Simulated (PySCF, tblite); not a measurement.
# C₈H₄F₃N: changes of charge, part 3 of 4

tblite 0.8.0 and PySCF 2.14.0. Atoms count from 0. The steps go on from the part before.

## (16) Single point (C8H4F3N− (doublet)): B3LYP-D3(BJ)/ma-def2-SVP

Geometry: PBE0-D3(BJ)/ma-def2-SVP, that of another charge or spin state.

The job: settings as JSON, then the geometry in Å.

```
{"job": {"kind": "sp", "xc": "B3LYP", "basis": "ma-def2-SVP", "d3": "d3bj", "grid": 2}, "charge": -1, "multiplicity": 2}
N      3.341997    -1.973502    -1.293643
C      2.494959    -1.296382    -0.884878
C      1.449368    -0.458049    -0.377317
C      1.756617     0.804108     0.149557
C      0.737658     1.612304     0.644076
C     -0.582705     1.171700     0.616678
C     -0.885520    -0.087294     0.091564
C     -2.325629    -0.526560     0.024521
F     -2.442518    -1.844682    -0.150120
F     -2.963489     0.066895    -0.994662
F     -2.989876    -0.205003     1.140599
C      0.121699    -0.906467    -0.407097
H      2.794462     1.141438     0.169243
H      0.975492     2.594492     1.057038
H     -1.382599     1.803784     1.007840
H     -0.114060    -1.890004    -0.815478
```

What it wrote:

```text
final grid: 156960 points
cycle   1  E = -661.0729219170  dE =  1.616e-02  |g| = 2.742e-01  |ddm| = 5.298e+00
cycle   2  E = -660.9948640292  dE =  7.806e-02  |g| = 4.832e-01  |ddm| = 4.886e+00
cycle   3  E = -661.1086192557  dE = -1.138e-01  |g| = 1.306e-01  |ddm| = 1.202e+00
cycle   4  E = -661.1161560293  dE = -7.537e-03  |g| = 1.609e-02  |ddm| = 2.371e-01
cycle   5  E = -661.1162742091  dE = -1.182e-04  |g| = 7.257e-03  |ddm| = 1.245e-01
cycle   6  E = -661.1163055813  dE = -3.137e-05  |g| = 3.536e-03  |ddm| = 1.266e-01
cycle   7  E = -661.1163150337  dE = -9.452e-06  |g| = 1.691e-03  |ddm| = 4.431e-02
cycle   8  E = -661.1163193717  dE = -4.338e-06  |g| = 8.985e-04  |ddm| = 5.131e-02
cycle   9  E = -661.1163207275  dE = -1.356e-06  |g| = 3.428e-04  |ddm| = 1.816e-02
cycle  10  E = -661.1163211706  dE = -4.431e-07  |g| = 3.020e-04  |ddm| = 5.273e-03
cycle  11  E = -661.1163214073  dE = -2.367e-07  |g| = 1.811e-04  |ddm| = 5.791e-03
cycle  12  E = -661.1163216051  dE = -1.978e-07  |g| = 1.367e-04  |ddm| = 8.070e-03
cycle  13  E = -661.1163216570  dE = -5.191e-08  |g| = 1.726e-04  |ddm| = 3.080e-03
cycle  14  E = -661.1163217085  dE = -5.151e-08  |g| = 4.982e-05  |ddm| = 3.830e-03
cycle  15  E = -661.1163217224  dE = -1.386e-08  |g| = 3.183e-05  |ddm| = 1.594e-03
cycle  16  E = -661.1163217244  dE = -2.025e-09  |g| = 2.193e-05  |ddm| = 3.218e-04
converged SCF energy = -661.1163217244
```

Wall time 62 s (1 thread of Arm Neoverse V1, shared host); peak memory 1.2 GiB.

## (17) Single point (C₈H₄F₃N): B3LYP-D3(BJ)/ma-def2-SVP

Geometry: PBE0-D3(BJ)/ma-def2-SVP, that of another charge or spin state.

The job: settings as JSON, then the geometry in Å.

```
{"job": {"kind": "sp", "xc": "B3LYP", "basis": "ma-def2-SVP", "d3": "d3bj", "grid": 2}, "charge": 0, "multiplicity": 1}
N      3.382530    -1.918932    -1.343242
C      2.513884    -1.244236    -0.926245
C      1.485250    -0.432492    -0.427094
C      1.737816     0.910826     0.069114
C      0.693292     1.675609     0.552101
C     -0.632639     1.207707     0.588392
C     -0.880835    -0.122755     0.098895
C     -2.268205    -0.637361     0.122266
F     -2.392432    -1.899964    -0.328136
F     -3.125676     0.108363    -0.627479
F     -2.818424    -0.630555     1.366109
C      0.144207    -0.905235    -0.388779
H      2.756903     1.302775     0.055255
H      0.907841     2.684549     0.921354
H     -1.445738     1.822706     0.975750
H     -0.072114    -1.910732    -0.755101
```

What it wrote:

```text
coarse grid: 15488 points
cycle   1  E = -660.8198962450  dE =  1.897e+00  |g| = 9.321e-01  |ddm| = 1.134e+01
cycle   2  E = -660.4395903779  dE =  3.803e-01  |g| = 1.704e+00  |ddm| = 4.648e+00
cycle   3  E = -660.9623007044  dE = -5.227e-01  |g| = 3.372e-01  |ddm| = 2.998e+00
cycle   4  E = -660.9858979903  dE = -2.360e-02  |g| = 9.955e-02  |ddm| = 5.323e-01
cycle   5  E = -660.9877552208  dE = -1.857e-03  |g| = 3.598e-02  |ddm| = 1.761e-01
cycle   6  E = -660.9880606526  dE = -3.054e-04  |g| = 9.253e-03  |ddm| = 8.517e-02
cycle   7  E = -660.9880834827  dE = -2.283e-05  |g| = 2.652e-03  |ddm| = 2.164e-02
cycle   8  E = -660.9880853915  dE = -1.909e-06  |g| = 5.543e-04  |ddm| = 7.225e-03
final grid: 156960 points
cycle   9  E = -661.0903022654  dE = -4.212e-05  |g| = 6.061e-03  |ddm| = 2.755e-01
cycle  10  E = -661.0902950694  dE =  7.196e-06  |g| = 8.834e-03  |ddm| = 3.196e-02
cycle  11  E = -661.0903098326  dE = -1.476e-05  |g| = 9.367e-04  |ddm| = 1.660e-02
cycle  12  E = -661.0903099823  dE = -1.497e-07  |g| = 5.009e-04  |ddm| = 1.775e-03
cycle  13  E = -661.0903100312  dE = -4.892e-08  |g| = 1.713e-04  |ddm| = 7.738e-04
cycle  14  E = -661.0903100374  dE = -6.127e-09  |g| = 6.114e-05  |ddm| = 3.914e-04
converged SCF energy = -661.0903100374
```

Wall time 22 s (1 thread of Arm Neoverse V1, shared host); peak memory 1 GiB.

## (18) Single point (C₈H₄F₃N− (doublet), [N-]=[C]c1cccc(C(F)(F)F)c1): B3LYP-D3(BJ)/ma-def2-SVP

Geometry: PBE0-D3(BJ)/ma-def2-SVP.

Settings changed since step 17:

```diff
@@ -1,2 +1,2 @@
-{"job": {"kind": "sp", "xc": "B3LYP", "basis": "ma-def2-SVP", "d3": "d3bj", "grid": 2}, "charge": 0, "multiplicity": 1}
+{"job": {"kind": "sp", "xc": "B3LYP", "basis": "ma-def2-SVP", "d3": "d3bj", "grid": 2}, "charge": -1, "multiplicity": 2}
 N      3.382530    -1.918932    -1.343242
```

What it wrote:

```text
final grid: 156960 points
cycle   1  E = -661.0828974331  dE =  1.535e-02  |g| = 2.724e-01  |ddm| = 2.103e+00
cycle   2  E = -661.0044352446  dE =  7.846e-02  |g| = 4.824e-01  |ddm| = 2.139e+00
cycle   3  E = -661.1172935982  dE = -1.129e-01  |g| = 1.380e-01  |ddm| = 1.066e+00
cycle   4  E = -661.1257215604  dE = -8.428e-03  |g| = 1.655e-02  |ddm| = 2.205e-01
cycle   5  E = -661.1258463129  dE = -1.248e-04  |g| = 7.647e-03  |ddm| = 5.321e-02
cycle   6  E = -661.1258809732  dE = -3.466e-05  |g| = 4.122e-03  |ddm| = 2.899e-02
cycle   7  E = -661.1258932646  dE = -1.229e-05  |g| = 1.686e-03  |ddm| = 1.347e-02
cycle   8  E = -661.1258972874  dE = -4.023e-06  |g| = 9.690e-04  |ddm| = 9.928e-03
cycle   9  E = -661.1258982827  dE = -9.952e-07  |g| = 3.463e-04  |ddm| = 4.777e-03
cycle  10  E = -661.1258984577  dE = -1.751e-07  |g| = 1.865e-04  |ddm| = 2.114e-03
cycle  11  E = -661.1258985146  dE = -5.689e-08  |g| = 9.383e-05  |ddm| = 1.111e-03
cycle  12  E = -661.1258985376  dE = -2.297e-08  |g| = 6.125e-05  |ddm| = 8.982e-04
cycle  13  E = -661.1258985393  dE = -1.729e-09  |g| = 9.602e-05  |ddm| = 3.956e-04
converged SCF energy = -661.1258985393
```

Run time: 49 s. Hardware: 1 thread of Arm Neoverse V1, shared host; peak memory 1.2 GiB.

## (19) Single point (C₈H₄F₃N): B3LYP-D3(BJ)/ma-def2-SVP in N,N-dimethylformamide

Geometry: PBE0-D3(BJ)/ma-def2-SVP.

The job: settings as JSON, then the geometry in Å.

```
{"job": {"kind": "sp", "xc": "B3LYP", "basis": "ma-def2-SVP", "d3": "d3bj", "grid": 2, "solvent": "N,N-dimethylformamide"}, "charge": 0, "multiplicity": 1}
N      3.341997    -1.973502    -1.293643
C      2.494959    -1.296382    -0.884878
C      1.449368    -0.458049    -0.377317
C      1.756617     0.804108     0.149557
C      0.737658     1.612304     0.644076
C     -0.582705     1.171700     0.616678
C     -0.885520    -0.087294     0.091564
C     -2.325629    -0.526560     0.024521
F     -2.442518    -1.844682    -0.150120
F     -2.963489     0.066895    -0.994662
F     -2.989876    -0.205003     1.140599
C      0.121699    -0.906467    -0.407097
H      2.794462     1.141438     0.169243
H      0.975492     2.594492     1.057038
H     -1.382599     1.803784     1.007840
H     -0.114060    -1.890004    -0.815478
```

What it wrote:

```text
final grid: 156960 points
cycle   1  E = -661.1065420011  dE = -1.748e-04  |g| = 9.051e-02  |ddm| = 1.067e+00
cycle   2  E = -661.0981530797  dE =  8.389e-03  |g| = 2.142e-01  |ddm| = 3.862e-01
cycle   3  E = -661.1083309196  dE = -1.018e-02  |g| = 1.019e-02  |ddm| = 2.254e-01
cycle   4  E = -661.1083569952  dE = -2.608e-05  |g| = 2.444e-03  |ddm| = 2.338e-02
cycle   5  E = -661.1083583978  dE = -1.403e-06  |g| = 8.256e-04  |ddm| = 6.086e-03
cycle   6  E = -661.1083585501  dE = -1.524e-07  |g| = 3.040e-04  |ddm| = 2.292e-03
cycle   7  E = -661.1083585748  dE = -2.470e-08  |g| = 5.861e-05  |ddm| = 9.992e-04
cycle   8  E = -661.1083585756  dE = -7.988e-10  |g| = 1.618e-05  |ddm| = 1.465e-04
converged SCF energy = -661.1083585756
```

Wall time 21 s (1 thread of Arm Neoverse V1, shared host); peak memory 1.2 GiB.

## (20) Single point (C8H4F3N− (doublet), [N-]=[C]c1cccc(C(F)(F)F)c1): B3LYP-D3(BJ)/ma-def2-SVP in N,N-dimethylformamide

Geometry: PBE0-D3(BJ)/ma-def2-SVP.

The job: settings as JSON, then the geometry in Å.

```
{"job": {"kind": "sp", "xc": "B3LYP", "basis": "ma-def2-SVP", "d3": "d3bj", "grid": 2, "solvent": "N,N-dimethylformamide"}, "charge": -1, "multiplicity": 2}
N      3.382530    -1.918932    -1.343242
C      2.513884    -1.244236    -0.926245
C      1.485250    -0.432492    -0.427094
C      1.737816     0.910826     0.069114
C      0.693292     1.675609     0.552101
C     -0.632639     1.207707     0.588392
C     -0.880835    -0.122755     0.098895
C     -2.268205    -0.637361     0.122266
F     -2.392432    -1.899964    -0.328136
F     -3.125676     0.108363    -0.627479
F     -2.818424    -0.630555     1.366109
C      0.144207    -0.905235    -0.388779
H      2.756903     1.302775     0.055255
H      0.907841     2.684549     0.921354
H     -1.445738     1.822706     0.975750
H     -0.072114    -1.910732    -0.755101
```

What it wrote:

```text
final grid: 156960 points
cycle   1  E = -661.1981439671  dE = -1.225e-03  |g| = 4.111e-02  |ddm| = 9.816e-01
cycle   2  E = -661.1957511203  dE =  2.393e-03  |g| = 8.470e-02  |ddm| = 2.087e-01
cycle   3  E = -661.1989149660  dE = -3.164e-03  |g| = 1.001e-02  |ddm| = 9.847e-02
cycle   4  E = -661.1989709006  dE = -5.593e-05  |g| = 2.468e-03  |ddm| = 2.588e-02
cycle   5  E = -661.1989769933  dE = -6.093e-06  |g| = 1.500e-03  |ddm| = 1.027e-02
cycle   6  E = -661.1989808797  dE = -3.886e-06  |g| = 7.410e-04  |ddm| = 8.807e-03
cycle   7  E = -661.1989821686  dE = -1.289e-06  |g| = 3.933e-04  |ddm| = 5.629e-03
cycle   8  E = -661.1989826167  dE = -4.482e-07  |g| = 1.717e-04  |ddm| = 3.674e-03
cycle   9  E = -661.1989827169  dE = -1.002e-07  |g| = 9.056e-05  |ddm| = 2.020e-03
cycle  10  E = -661.1989827313  dE = -1.436e-08  |g| = 5.256e-05  |ddm| = 6.166e-04
cycle  11  E = -661.1989827362  dE = -4.911e-09  |g| = 2.735e-05  |ddm| = 4.365e-04
converged SCF energy = -661.1989827362
```

Wall time 46 s (1 thread of Arm Neoverse V1, shared host); peak memory 1.4 GiB.

## (21) Changes of charge: B3LYP-D3(BJ)/ma-def2-SVP

This step combines the energies above: geometries from PBE0-D3(BJ)/ma-def2-SVP, zero-point and thermal terms from GFN2-xTB.

The job: settings as JSON, then the geometry in Å.

```
{"job": {"kind": "rx", "dirs": [-1], "geom": {"xc": "PBE0", "basis": "ma-def2-SVP", "d3": "d3bj", "grid": 1}, "level": {"xc": "B3LYP", "basis": "ma-def2-SVP", "d3": "d3bj", "solvents": ["N,N-dimethylformamide"]}}, "charge": 0, "multiplicity": 1}
N      3.341997    -1.973502    -1.293643
C      2.494959    -1.296382    -0.884878
C      1.449368    -0.458049    -0.377317
C      1.756617     0.804108     0.149557
C      0.737658     1.612304     0.644076
C     -0.582705     1.171700     0.616678
C     -0.885520    -0.087294     0.091564
C     -2.325629    -0.526560     0.024521
F     -2.442518    -1.844682    -0.150120
F     -2.963489     0.066895    -0.994662
F     -2.989876    -0.205003     1.140599
C      0.121699    -0.906467    -0.407097
H      2.794462     1.141438     0.169243
H      0.975492     2.594492     1.057038
H     -1.382599     1.803784     1.007840
H     -0.114060    -1.890004    -0.815478
```

Output (the driver's rows laid out field by field):

```text
ionisation and electron attachment, B3LYP-D3(BJ)/ma-def2-SVP // PBE0-D3(BJ)/ma-def2-SVP

row 1
  change                  reduction
  charge                  -1
  multiplicity            2
  vertical_ev             0.5441
  vertical_s2             0.76
  formula                 C8H4F3N
  smiles                  [N-]=[C]c1cccc(C(F)(F)F)c1
  kept                    yes
  pieces                  1
  point_group             C1
  adiabatic_electronic_ev 0.8047
  adiabatic_ev            0.9118
  free_energy_ev          0.9317
  s2                      0.762
  bonds_moved             2 3 1.402 1.454; 5 6 1.397 1.439; 1 2 1.433 1.402; 6 7 1.507 1.48
  spin_on                 5 C 0.397; 3 C 0.253; 2 C 0.209; 0 N 0.174
  charge_moved            0 N -0.187; 5 C -0.169; 2 C -0.123; 3 C -0.11
  vertical_back_ev        0.9684
  relaxation_parent_ev    0.1637
  relaxation_ion_ev       0.2606
  reorganisation_ev       0.4243
  solution                solvent N,N-dimethylformamide, absolute_potential_v 2.593, solvation_parent_kj -31.59, solvation_ion_kj -191.88
```

It took 3.7 min on 1 thread of Arm Neoverse V1, shared host; peak memory 1.4 GiB.

Energy taken up on oxidation, or given off on reduction (eV; adiabatic with zero-point energy):

```csv
change,product,vertical,adiabatic,free energy,reorganisation,⟨S²⟩
reduction (multiplicity 2),[N-]=[C]c1cccc(C(F)(F)F)c1,0.54,0.91,0.93,0.42,0.76
```

On reduction to multiplicity 2 charge changes most on N0 (-0.19 e), C5 (-0.17 e), C2 (-0.12 e); the spin sits on C5 (0.40), C3 (0.25), C2 (0.21); the bond C2–C3 goes from 1.402 to 1.454 Å; the absolute potential is 2.59 V in N,N-dimethylformamide.

## (22) Single point (C₈H₄F₃N): TPSSh-D3(BJ)/ma-def2-SVP

Geometry: PBE0-D3(BJ)/ma-def2-SVP.

Settings changed since step 21:

```diff
@@ -1,2 +1,2 @@
-{"job": {"kind": "rx", "dirs": [-1], "geom": {"xc": "PBE0", "basis": "ma-def2-SVP", "d3": "d3bj", "grid": 1}, "level": {"xc": "B3LYP", "basis": "ma-def2-SVP", "d3": "d3bj", "solvents": ["N,N-dimethylformamide"]}}, "charge": 0, "multiplicity": 1}
+{"job": {"kind": "sp", "xc": "TPSSh", "basis": "ma-def2-SVP", "d3": "d3bj", "grid": 3, "scf": {"diis_space": 4}}, "charge": 0, "multiplicity": 1}
 N      3.341997    -1.973502    -1.293643
```

What it wrote:

```text
final grid: 208864 points
cycle   1  E = -660.9452682658  dE =  1.936e+00  |g| = 9.076e-01  |ddm| = 1.135e+01
cycle   2  E = -660.5647082169  dE =  3.806e-01  |g| = 1.677e+00  |ddm| = 5.776e+00
cycle   3  E = -661.0683351120  dE = -5.036e-01  |g| = 3.719e-01  |ddm| = 3.880e+00
cycle   4  E = -661.0986891066  dE = -3.035e-02  |g| = 9.405e-02  |ddm| = 6.088e-01
cycle   5  E = -661.1002556962  dE = -1.567e-03  |g| = 3.828e-02  |ddm| = 1.932e-01
cycle   6  E = -661.1005944045  dE = -3.387e-04  |g| = 1.247e-02  |ddm| = 1.001e-01
cycle   7  E = -661.1006374960  dE = -4.309e-05  |g| = 3.623e-03  |ddm| = 2.931e-02
cycle   8  E = -661.1006384323  dE = -9.363e-07  |g| = 3.539e-03  |ddm| = 1.422e-02
cycle   9  E = -661.1006403713  dE = -1.939e-06  |g| = 1.815e-03  |ddm| = 7.495e-03
cycle  10  E = -661.1006410272  dE = -6.559e-07  |g| = 7.244e-04  |ddm| = 3.105e-03
cycle  11  E = -661.1006410655  dE = -3.828e-08  |g| = 4.931e-04  |ddm| = 2.219e-03
cycle  12  E = -661.1006410907  dE = -2.527e-08  |g| = 3.781e-04  |ddm| = 1.537e-03
cycle  13  E = -661.1006411303  dE = -3.955e-08  |g| = 1.131e-04  |ddm| = 9.194e-04
cycle  14  E = -661.1006411265  dE =  3.823e-09  |g| = 1.749e-04  |ddm| = 3.999e-04
cycle  15  E = -661.1006411319  dE = -5.403e-09  |g| = 8.199e-05  |ddm| = 2.883e-04
converged SCF energy = -661.1006411319
```

It took 71 s on 1 thread of Arm Neoverse V1, shared host; peak memory 1.2 GiB.

## (23) Single point (C8H4F3N− (doublet)): TPSSh-D3(BJ)/ma-def2-SVP

Geometry: PBE0-D3(BJ)/ma-def2-SVP, that of another charge or spin state.

Settings changed since step 22:

```diff
@@ -1,2 +1,2 @@
-{"job": {"kind": "sp", "xc": "TPSSh", "basis": "ma-def2-SVP", "d3": "d3bj", "grid": 3, "scf": {"diis_space": 4}}, "charge": 0, "multiplicity": 1}
+{"job": {"kind": "sp", "xc": "TPSSh", "basis": "ma-def2-SVP", "d3": "d3bj", "grid": 3, "scf": {"diis_space": 4}}, "charge": -1, "multiplicity": 2}
 N      3.341997    -1.973502    -1.293643
```

What it wrote:

```text
final grid: 208864 points
cycle   1  E = -660.9168774785  dE =  1.965e+00  |g| = 6.862e-01  |ddm| = 8.069e+00
cycle   2  E = -660.4448174054  dE =  4.721e-01  |g| = 1.193e+00  |ddm| = 2.372e+03
cycle   3  E = -661.0960512012  dE = -6.512e-01  |g| = 1.999e-01  |ddm| = 2.371e+03
cycle   4  E = -661.1147230964  dE = -1.867e-02  |g| = 7.435e-02  |ddm| = 6.850e-01
cycle   5  E = -661.1163860199  dE = -1.663e-03  |g| = 4.935e-02  |ddm| = 4.788e-01
cycle   6  E = -661.1175531669  dE = -1.167e-03  |g| = 1.412e-02  |ddm| = 3.062e-01
cycle   7  E = -661.1176063284  dE = -5.316e-05  |g| = 1.293e-02  |ddm| = 1.154e-01
cycle   8  E = -661.1176979835  dE = -9.166e-05  |g| = 3.654e-03  |ddm| = 6.210e-02
cycle   9  E = -661.1177142909  dE = -1.631e-05  |g| = 3.022e-03  |ddm| = 2.971e-02
cycle  10  E = -661.1177229182  dE = -8.627e-06  |g| = 1.256e-03  |ddm| = 1.813e-02
cycle  11  E = -661.1177276679  dE = -4.750e-06  |g| = 1.620e-03  |ddm| = 1.750e-02
cycle  12  E = -661.1177294627  dE = -1.795e-06  |g| = 1.378e-03  |ddm| = 7.997e-03
cycle  13  E = -661.1177309344  dE = -1.472e-06  |g| = 9.810e-04  |ddm| = 8.893e-03
cycle  14  E = -661.1177312878  dE = -3.534e-07  |g| = 8.951e-04  |ddm| = 4.120e-03
cycle  15  E = -661.1177324571  dE = -1.169e-06  |g| = 4.806e-04  |ddm| = 8.417e-03
cycle  16  E = -661.1177328429  dE = -3.858e-07  |g| = 4.124e-04  |ddm| = 4.311e-03
cycle  17  E = -661.1177330479  dE = -2.049e-07  |g| = 3.955e-04  |ddm| = 3.479e-03
cycle  18  E = -661.1177332167  dE = -1.689e-07  |g| = 2.666e-04  |ddm| = 2.011e-03
cycle  19  E = -661.1177334435  dE = -2.268e-07  |g| = 2.452e-04  |ddm| = 5.789e-03
cycle  20  E = -661.1177334200  dE =  2.350e-08  |g| = 2.483e-04  |ddm| = 1.298e-03
cycle  21  E = -661.1177335289  dE = -1.089e-07  |g| = 1.330e-04  |ddm| = 3.648e-03
cycle  22  E = -661.1177335260  dE =  2.897e-09  |g| = 1.451e-04  |ddm| = 5.050e-04
cycle  23  E = -661.1177335454  dE = -1.946e-08  |g| = 8.453e-05  |ddm| = 9.604e-04
cycle  24  E = -661.1177335567  dE = -1.131e-08  |g| = 5.074e-05  |ddm| = 6.072e-04
cycle  25  E = -661.1177335687  dE = -1.192e-08  |g| = 5.623e-05  |ddm| = 1.207e-03
cycle  26  E = -661.1177335704  dE = -1.706e-09  |g| = 3.793e-05  |ddm| = 1.755e-04
converged SCF energy = -661.1177335704
```

It took 3.7 min on 1 thread of Arm Neoverse V1, shared host; peak memory 1.2 GiB.

[end of part 3 of 4]
